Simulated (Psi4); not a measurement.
# CH5BeN (BeMe(NH2)): CAM-B3LYP/6-31G(d) (spherical functions, sweep point 3)

What is the vertical electron affinity of CH5BeN (BeMe(NH2)) at CAM-B3LYP/6-31G* (spherical functions, sweep point 3)? 

Program for the calculation: Psi4 1.11.

**1. Starting point**

CH5BeN: 8 atoms, total charge 0, spin state singlet. As SMILES, `[CH3][Be][NH2]`. The shape comes from GFN2-xTB, which is rough for such elements, and wasn't checked as a minimum.

Bond lengths: Be1–C2 1.728 Å, Be1–N6 1.510 Å, C2–H3 1.089 Å, C2–H4 1.089 Å, C2–H5 1.089 Å, N6–H7 1.007 Å, N6–H8 1.007 Å. Angles: C2–Be1–N6 179.0°, Be1–C2–H3 114.0°, Be1–C2–H4 114.1°, Be1–C2–H5 113.3°, Be1–N6–H7 127.2°, Be1–N6–H8 127.3°, H3–C2–H4 104.9°, H3–C2–H5 104.9°, H4–C2–H5 104.7°, H7–N6–H8 105.5°.

**2. A single-point energy at CAM-B3LYP/6-31G(d) (spherical functions, sweep point 3)**

Contents of calc.inp:

```
memory 1600 mb

molecule geom {
  Be     0.010610    -0.009070    -0.310080
  C     -0.001530    -0.017480     1.418010
  H      0.076390     0.971210     1.866650
  H      0.807740    -0.592530     1.864870
  H     -0.910090    -0.444960     1.840100
  N      0.006290     0.020430    -1.820140
  H      0.806980     0.031590    -2.431050
  H     -0.796400     0.040810    -2.428360
  units angstrom
  symmetry c1
}

set basis 6-31G*
set puream true
set scf_type pk
set dft_radial_points 99
set dft_spherical_points 590

E, wfn = energy('cam-b3lyp', return_wfn=True)
```

On the command line:

```
$ psi4 calc.inp calc.out -n 1
```

calc.out:

```text
Psi4 1.11 release

   => Loading Basis Set <=

    Name: 6-31G*
    Role: ORBITAL
    Keyword: BASIS

         ---------------------------------------------------------
                                   SCF
                              RKS Reference
                        1 Threads,   1525 MiB Core
         ---------------------------------------------------------

  ==> Geometry <==

    Molecular point group: c1
    Full point group: C1

    Geometry (in Angstrom), charge = 0, multiplicity = 1:

       Center              X                  Y                   Z               Mass
    ------------   -----------------  -----------------  -----------------  -----------------
         BE           0.006869129701    -0.009088729304    -0.046734288754     9.012183065000
         C           -0.005270870299    -0.017498729304     1.681355711246    12.000000000000
         H            0.072649129701     0.971191270696     2.129995711246     1.007825032230
         H            0.803999129701    -0.592548729304     2.128215711246     1.007825032230
         H           -0.913830870299    -0.444978729304     2.103445711246     1.007825032230
         N            0.002549129701     0.020411270696    -1.556794288754    14.003074004430
         H            0.803239129701     0.031571270696    -2.167704288754     1.007825032230
         H           -0.800140870299     0.040791270696    -2.165014288754     1.007825032230

  Running in c1 symmetry.

  Rotational constants: A =      3.92220  B =      0.18233  C =      0.17982 [cm^-1]
  Rotational constants: A = 117584.66466  B =   5466.24317  C =   5391.00174 [MHz]
  Nuclear repulsion =   51.148315421945938

  Charge       = 0
  Multiplicity = 1
  Electrons    = 22
  Nalpha       = 11
  Nbeta        = 11

  ==> Algorithm <==

  SCF Algorithm Type is PK.
  DIIS enabled.
  MOM disabled.
  Fractional occupation disabled.
  Guess Type is SAD.
  Energy threshold   = 1.00e-06
  Density threshold  = 1.00e-06
  Integral threshold = 1.00e-12

  ==> Primary Basis <==

  Basis Set: 6-31G*
    Blend: 6-31G*
    Number of shells: 28
    Number of basis functions: 52
    Number of Cartesian functions: 55
    Spherical Harmonics?: true
    Max angular momentum: 2

  ==> DFT Potential <==

   => LibXC <=

    Version 7.1.2

   => Composite Functional: CAM-B3LYP <=

    CAM-B3LYP Hyb-GGA Exchange-Correlation Functional

    Deriv               =              1
    GGA                 =           TRUE
    Meta                =          FALSE

    Exchange Hybrid     =           TRUE
    MP2 Hybrid          =          FALSE

   => Exchange Functionals <=

    0.3500         Becke 88 [omega = 0.3300]
    0.4600   Short-range recipe for B88 functional - erf [omega = 0.3300]

   => Exact (HF) Exchange <=

    0.4600            HF,LR [omega = 0.3300]
    0.1900               HF

   => Correlation Functionals <=

    0.1900   Vosko, Wilk & Nusair (VWN5)
    0.8100   Lee, Yang & Parr

   => LibXC Density Thresholds  <==

    XC_HYB_GGA_XC_CAM_B3LYP:  1.00E-14

   => Molecular Quadrature <=

    Radial Scheme          =       TREUTLER
    Pruning Scheme         =           NONE
    Nuclear Scheme         =       TREUTLER

    Blocking Scheme        =         OCTREE
    BS radius alpha        =              1
    Pruning alpha          =              1
    Radial Points          =             99
    Spherical Points       =            590
    Total Points           =         444779
    Total Blocks           =           3193
    Max Points             =            256
    Max Functions          =             52
    Weights Tolerance      =       1.00E-15

  ==> Integral Setup <==

  Using in-core PK algorithm.
   Calculation information:
      Number of atoms:                   8
      Number of AO shells:              28
      Number of primitives:             65
      Number of atomic orbitals:        55
      Number of basis functions:        52

      Integral cutoff                 1.00e-12
      Number of threads:                 1

  Performing in-core PK
  Using 2850393 doubles for integral storage.
  We computed 78369 shell quartets total.
  Whereas there are 82621 unique shell quartets.

  Computing range-separated integrals for PK
  We computed 78369 wK shell quartets total.
  Whereas there are 82621 wK unique shell quartets.

  ==> DiskJK: Disk-Based J/K Matrices <==

    J tasked:                  Yes
    K tasked:                  Yes
    wK tasked:                 Yes
    Omega:               3.300E-01
    Memory [MiB]:              577
    Schwarz Cutoff:          1E-12

  Cached 100.0% of DFT collocation blocks in 0.554 [GiB].

  Minimum eigenvalue in the overlap matrix is 1.6306826942E-02.
  Reciprocal condition number of the overlap matrix is 3.3742936871E-03.
    Using symmetric orthogonalization.

  ==> Pre-Iterations <==

  SCF Guess: Superposition of Atomic Densities via on-the-fly atomic UHF (no occupation information).

   -------------------------
    Irrep   Nso     Nmo
   -------------------------
     A         52      52
   -------------------------
    Total      52      52
   -------------------------

  ==> Iterations <==

                        Total Energy        Delta E     RMS |[F,P]|

   @RKS iter SAD:  -109.67679405695772   -1.09677e+02   0.00000e+00
   @RKS iter   1:  -110.19848322773184   -5.21689e-01   1.72543e-02 ADIIS/DIIS
   @RKS iter   2:  -110.16100430459691    3.74789e-02   1.77676e-02 ADIIS/DIIS
   @RKS iter   3:  -110.57265120117323   -4.11647e-01   1.70127e-03 ADIIS/DIIS
   @RKS iter   4:  -110.57600597890669   -3.35478e-03   5.67541e-04 ADIIS/DIIS
   @RKS iter   5:  -110.57644218218962   -4.36203e-04   7.09689e-05 DIIS
   @RKS iter   6:  -110.57644996837307   -7.78618e-06   1.64233e-05 DIIS
   @RKS iter   7:  -110.57645045249438   -4.84121e-07   1.25351e-06 DIIS
   @RKS iter   8:  -110.57645045825163   -5.75724e-09   2.89889e-07 DIIS
  Energy and wave function converged.

  ==> Post-Iterations <==

   Electrons on quadrature grid:
      Ntotal   =   21.9999999216 ; deviation = -7.839e-08

    Orbital Energies [Eh]
    ---------------------

    Doubly Occupied:

       1A    -14.352306     2A    -10.194807     3A     -4.048995
       4A     -0.891255     5A     -0.732564     6A     -0.522761
       7A     -0.466987     8A     -0.429760     9A     -0.429592
      10A     -0.347837    11A     -0.304510

    Virtual:

      12A      0.074147    13A      0.100111    14A      0.111674
      15A      0.169459    16A      0.207244    17A      0.239024
      18A      0.241878    19A      0.244781    20A      0.364597
      21A      0.393587    22A      0.427392    23A      0.489753
      24A      0.643846    25A      0.653888    26A      0.684097
      27A      0.793270    28A      0.860189    29A      0.875448
      30A      0.881702    31A      0.937904    32A      0.959372
      33A      0.991362    34A      1.004447    35A      1.029178
      36A      1.039733    37A      1.079418    38A      1.113438
      39A      1.284039    40A      1.336076    41A      1.429757
      42A      1.716654    43A      1.807423    44A      1.853994
      45A      1.939099    46A      2.199032    47A      2.255851
      48A      2.397893    49A      2.405494    50A      2.425180
      51A      2.617307    52A      2.775519

    Final Occupation by Irrep:
              A
    DOCC [    11 ]
    NA   [    11 ]
    NB   [    11 ]

  @RKS Final Energy:  -110.57645045825163

   => Energetics <=

    Nuclear Repulsion Energy =             51.1483154219459379
    One-Electron Energy =                -249.6737668344941312
    Two-Electron Energy =                 100.2083789195427386
    DFT Exchange-Correlation Energy =     -12.2593779652461752
    Empirical Dispersion Energy =           0.0000000000000000
    VV10 Nonlocal Energy =                  0.0000000000000000
    Total Energy =                       -110.5764504582516281

Computation Completed

Properties will be evaluated at   0.000000,   0.000000,   0.000000 [a0]

Properties computed using the SCF density matrix

 Multipole Moments:

 ------------------------------------------------------------------------------------
     Multipole            Electronic (a.u.)      Nuclear  (a.u.)        Total (a.u.)
 ------------------------------------------------------------------------------------

 L = 1.  Multiply by 2.5417464519 to convert [e a0] to [Debye]
 Dipole X            :          0.0412657           -0.0385299            0.0027358
 Dipole Y            :         -0.0118769            0.0142825            0.0024056
 Dipole Z            :         -2.4580538            1.9512852           -0.5067686
 Magnitude           :                                                    0.5067817

 ------------------------------------------------------------------------------------

	total time  =          6 seconds =       0.10 minutes

    Psi4 run time: 0:00:06.58
```

Run time: 7.5 s. Hardware: 1 thread of AMD EPYC 9R14 (Zen 4), shared host; peak memory 0.83 GiB.

**3. The doublet anion at the same level**

Contents of calc.inp:

```
memory 1600 MB

molecule molecule1 {
  -1 2
  Be     0.010610    -0.009070    -0.310080
  C     -0.001530    -0.017480     1.418010
  H      0.076390     0.971210     1.866650
  H      0.807740    -0.592530     1.864870
  H     -0.910090    -0.444960     1.840100
  N      0.006290     0.020430    -1.820140
  H      0.806980     0.031590    -2.431050
  H     -0.796400     0.040810    -2.428360
  symmetry c1
}

set {
  basis                6-31G*
  reference            uks
  puream               true
  scf_type             pk
  dft_radial_points    99
  dft_spherical_points 590
  maxiter              150
}

result = energy("cam-b3lyp")
```

On the command line:

```
$ psi4 -n 1 calc.inp calc.out
```

calc.out:

```text
Psi4 1.11 release

   => Loading Basis Set <=

    Name: 6-31G*
    Role: ORBITAL
    Keyword: BASIS

         ---------------------------------------------------------
                                   SCF
                              UKS Reference
                        1 Threads,   1525 MiB Core
         ---------------------------------------------------------

  ==> Geometry <==

    Molecular point group: c1
    Full point group: C1

    Geometry (in Angstrom), charge = -1, multiplicity = 2:

       Center              X                  Y                   Z               Mass
    ------------   -----------------  -----------------  -----------------  -----------------
         BE           0.006869129701    -0.009088729304    -0.046734288754     9.012183065000
         C           -0.005270870299    -0.017498729304     1.681355711246    12.000000000000
         H            0.072649129701     0.971191270696     2.129995711246     1.007825032230
         H            0.803999129701    -0.592548729304     2.128215711246     1.007825032230
         H           -0.913830870299    -0.444978729304     2.103445711246     1.007825032230
         N            0.002549129701     0.020411270696    -1.556794288754    14.003074004430
         H            0.803239129701     0.031571270696    -2.167704288754     1.007825032230
         H           -0.800140870299     0.040791270696    -2.165014288754     1.007825032230

  Running in c1 symmetry.

  Rotational constants: A =      3.92220  B =      0.18233  C =      0.17982 [cm^-1]
  Rotational constants: A = 117584.66466  B =   5466.24317  C =   5391.00174 [MHz]
  Nuclear repulsion =   51.148315421945938

  Charge       = -1
  Multiplicity = 2
  Electrons    = 23
  Nalpha       = 12
  Nbeta        = 11

  ==> Algorithm <==

  SCF Algorithm Type is PK.
  DIIS enabled.
  MOM disabled.
  Fractional occupation disabled.
  Guess Type is SAD.
  Energy threshold   = 1.00e-06
  Density threshold  = 1.00e-06
  Integral threshold = 1.00e-12

  ==> Primary Basis <==

  Basis Set: 6-31G*
    Blend: 6-31G*
    Number of shells: 28
    Number of basis functions: 52
    Number of Cartesian functions: 55
    Spherical Harmonics?: true
    Max angular momentum: 2

  ==> DFT Potential <==

   => LibXC <=

    Version 7.1.2

   => Composite Functional: CAM-B3LYP <=

    CAM-B3LYP Hyb-GGA Exchange-Correlation Functional

    Deriv               =              1
    GGA                 =           TRUE
    Meta                =          FALSE

    Exchange Hybrid     =           TRUE
    MP2 Hybrid          =          FALSE

   => Exchange Functionals <=

    0.3500         Becke 88 [omega = 0.3300]
    0.4600   Short-range recipe for B88 functional - erf [omega = 0.3300]

   => Exact (HF) Exchange <=

    0.4600            HF,LR [omega = 0.3300]
    0.1900               HF

   => Correlation Functionals <=

    0.1900   Vosko, Wilk & Nusair (VWN5)
    0.8100   Lee, Yang & Parr

   => LibXC Density Thresholds  <==

    XC_HYB_GGA_XC_CAM_B3LYP:  1.00E-14

   => Molecular Quadrature <=

    Radial Scheme          =       TREUTLER
    Pruning Scheme         =           NONE
    Nuclear Scheme         =       TREUTLER

    Blocking Scheme        =         OCTREE
    BS radius alpha        =              1
    Pruning alpha          =              1
    Radial Points          =             99
    Spherical Points       =            590
    Total Points           =         444779
    Total Blocks           =           3193
    Max Points             =            256
    Max Functions          =             52
    Weights Tolerance      =       1.00E-15

  ==> Integral Setup <==

  Using in-core PK algorithm.
   Calculation information:
      Number of atoms:                   8
      Number of AO shells:              28
      Number of primitives:             65
      Number of atomic orbitals:        55
      Number of basis functions:        52

      Integral cutoff                 1.00e-12
      Number of threads:                 1

  Performing in-core PK
  Using 2850393 doubles for integral storage.
  We computed 78369 shell quartets total.
  Whereas there are 82621 unique shell quartets.

  Computing range-separated integrals for PK
  We computed 78369 wK shell quartets total.
  Whereas there are 82621 wK unique shell quartets.

  ==> DiskJK: Disk-Based J/K Matrices <==

    J tasked:                  Yes
    K tasked:                  Yes
    wK tasked:                 Yes
    Omega:               3.300E-01
    Memory [MiB]:              577
    Schwarz Cutoff:          1E-12

  Cached 100.0% of DFT collocation blocks in 0.554 [GiB].

  Minimum eigenvalue in the overlap matrix is 1.6306826942E-02.
  Reciprocal condition number of the overlap matrix is 3.3742936871E-03.
    Using symmetric orthogonalization.

  ==> Pre-Iterations <==

  SCF Guess: Superposition of Atomic Densities via on-the-fly atomic UHF (no occupation information).

   -------------------------
    Irrep   Nso     Nmo
   -------------------------
     A         52      52
   -------------------------
    Total      52      52
   -------------------------

  ==> Iterations <==

                        Total Energy        Delta E     RMS |[F,P]|

   @UKS iter SAD:  -109.67679405695772   -1.09677e+02   0.00000e+00
   @UKS iter   1:  -109.99397076515652   -3.17177e-01   1.86252e-02 ADIIS/DIIS
   @UKS iter   2:  -109.93034013002264    6.36306e-02   1.98410e-02 ADIIS/DIIS
   @UKS iter   3:  -110.46332284413189   -5.32983e-01   1.95500e-03 ADIIS/DIIS
   @UKS iter   4:  -110.46784077758340   -4.51793e-03   7.63310e-04 ADIIS/DIIS
   @UKS iter   5:  -110.46875321800010   -9.12440e-04   1.27739e-04 ADIIS/DIIS
   @UKS iter   6:  -110.46881731912633   -6.41011e-05   4.11894e-05 DIIS
   @UKS iter   7:  -110.46883343269633   -1.61136e-05   1.04596e-05 DIIS
   @UKS iter   8:  -110.46883476464733   -1.33195e-06   2.07717e-06 DIIS
   @UKS iter   9:  -110.46883481416933   -4.95220e-08   6.75346e-07 DIIS
  Energy and wave function converged.

  ==> Post-Iterations <==

   Electrons on quadrature grid:
      Nalpha   =   11.9999998919 ; deviation = -1.081e-07
      Nbeta    =   10.9999999587 ; deviation = -4.133e-08
      Ntotal   =   22.9999998506 ; deviation = -1.494e-07

   @Spin Contamination Metric:   4.000191061E-03
   @S^2 Expected:                7.500000000E-01
   @S^2 Observed:                7.540001911E-01
   @S   Expected:                5.000000000E-01
   @S   Observed:                5.000000000E-01

    Orbital Energies [Eh]
    ---------------------

    Alpha Occupied:

       1A    -14.129596     2A     -9.987704     3A     -3.758121
       4A     -0.665795     5A     -0.523903     6A     -0.301943
       7A     -0.231115     8A     -0.226547     9A     -0.223855
      10A     -0.118960    11A     -0.077363    12A      0.143463

    Alpha Virtual:

      13A      0.293376    14A      0.328175    15A      0.356176
      16A      0.400254    17A      0.426299    18A      0.430506
      19A      0.433683    20A      0.557162    21A      0.630972
      22A      0.645437    23A      0.715756    24A      0.861596
      25A      0.865919    26A      0.891741    27A      1.026709
      28A      1.077469    29A      1.088035    30A      1.100941
      31A      1.146142    32A      1.170880    33A      1.223233
      34A      1.229954    35A      1.250562    36A      1.258970
      37A      1.272267    38A      1.354169    39A      1.497782
      40A      1.575248    41A      1.647313    42A      1.960124
      43A      2.039220    44A      2.076042    45A      2.162162
      46A      2.429007    47A      2.484611    48A      2.618481
      49A      2.628096    50A      2.640799    51A      2.848946
      52A      3.007430

    Beta Occupied:

       1A    -14.130566     2A     -9.988735     3A     -3.754567
       4A     -0.664504     5A     -0.523026     6A     -0.296064
       7A     -0.225818     8A     -0.225033     9A     -0.218183
      10A     -0.114365    11A     -0.078281

    Beta Virtual:

      12A      0.309001    13A      0.323732    14A      0.335099
      15A      0.357097    16A      0.403050    17A      0.426053
      18A      0.433406    19A      0.443357    20A      0.560959
      21A      0.633463    22A      0.678347    23A      0.726255
      24A      0.868158    25A      0.876991    26A      0.892207
      27A      1.028164    28A      1.086668    29A      1.087262
      30A      1.107023    31A      1.147894    32A      1.177520
      33A      1.241565    34A      1.246799    35A      1.262672
      36A      1.274131    37A      1.279544    38A      1.357531
      39A      1.499017    40A      1.589169    41A      1.647410
      42A      1.967597    43A      2.039350    44A      2.074468
      45A      2.165157    46A      2.428734    47A      2.485413
      48A      2.619532    49A      2.627990    50A      2.639981
      51A      2.853746    52A      3.007532

    Final Occupation by Irrep:
              A
    DOCC [    11 ]
    SOCC [     1 ]
    NA   [    12 ]
    NB   [    11 ]

  @UKS Final Energy:  -110.46883481416933

   => Energetics <=

    Nuclear Repulsion Energy =             51.1483154219459379
    One-Electron Energy =                -254.5036060303592649
    Two-Electron Energy =                 105.2697628626908823
    DFT Exchange-Correlation Energy =     -12.3833070684468769
    Empirical Dispersion Energy =           0.0000000000000000
    VV10 Nonlocal Energy =                  0.0000000000000000
    Total Energy =                       -110.4688348141693268

  UHF NO Occupations:
  HONO-2 :   10  A 1.9999023
  HONO-1 :   11  A 1.9982597
  HONO-0 :   12  A 1.0000000
  LUNO+0 :   13  A 0.0017403
  LUNO+1 :   14  A 0.0000977
  LUNO+2 :   15  A 0.0000603
  LUNO+3 :   16  A 0.0000449

Computation Completed

Properties will be evaluated at   0.000000,   0.000000,   0.000000 [a0]

Properties computed using the SCF density matrix

 Multipole Moments:

 ------------------------------------------------------------------------------------
     Multipole            Electronic (a.u.)      Nuclear  (a.u.)        Total (a.u.)
 ------------------------------------------------------------------------------------

 L = 1.  Multiply by 2.5417464519 to convert [e a0] to [Debye]
 Dipole X            :         -0.0214160           -0.0385299           -0.0599459
 Dipole Y            :         -0.0125301            0.0142825            0.0017523
 Dipole Z            :         -2.4501831            1.9512852           -0.4988979
 Magnitude           :                                                    0.5024895

 ------------------------------------------------------------------------------------

	total time  =         12 seconds =       0.20 minutes

    Psi4 run time: 0:00:11.37
```

It took 12 s on 1 thread of AMD EPYC 9R14 (Zen 4), shared host; peak memory 0.83 GiB.

**4. Results**

At CAM-B3LYP/6-31G* (spherical functions, sweep point 3):

| quantity | value |
| --- | --- |
| singlet CH5BeN: total energy | -110.57645 Eh |
| singlet CH5BeN: dipole moment | 1.29 D |
| singlet CH5BeN: HOMO energy | -8.29 eV |
| singlet CH5BeN: LUMO energy | 2.02 eV |
| singlet CH5BeN: HOMO–LUMO gap | 10.30 eV |
| doublet anion: total energy | -110.46883 Eh |
| doublet anion: HOMO energy (highest over α and β) | 3.90 eV |
| doublet anion: LUMO energy (lowest over α and β) | 7.98 eV |
| doublet anion: ⟨S²⟩ | 0.754 |
| vertical electron affinity (to the doublet anion) | -2.928 eV |

**Reading.** The anion lies 2.93 eV (283 kJ/mol) above the neutral: the electron isn't bound at this level, and such a value depends on the basis. Without diffuse functions anions come out too high. The HOMO (doublet anion) lies at positive energy, 3.90 eV; only total energies tell whether the electron is bound.
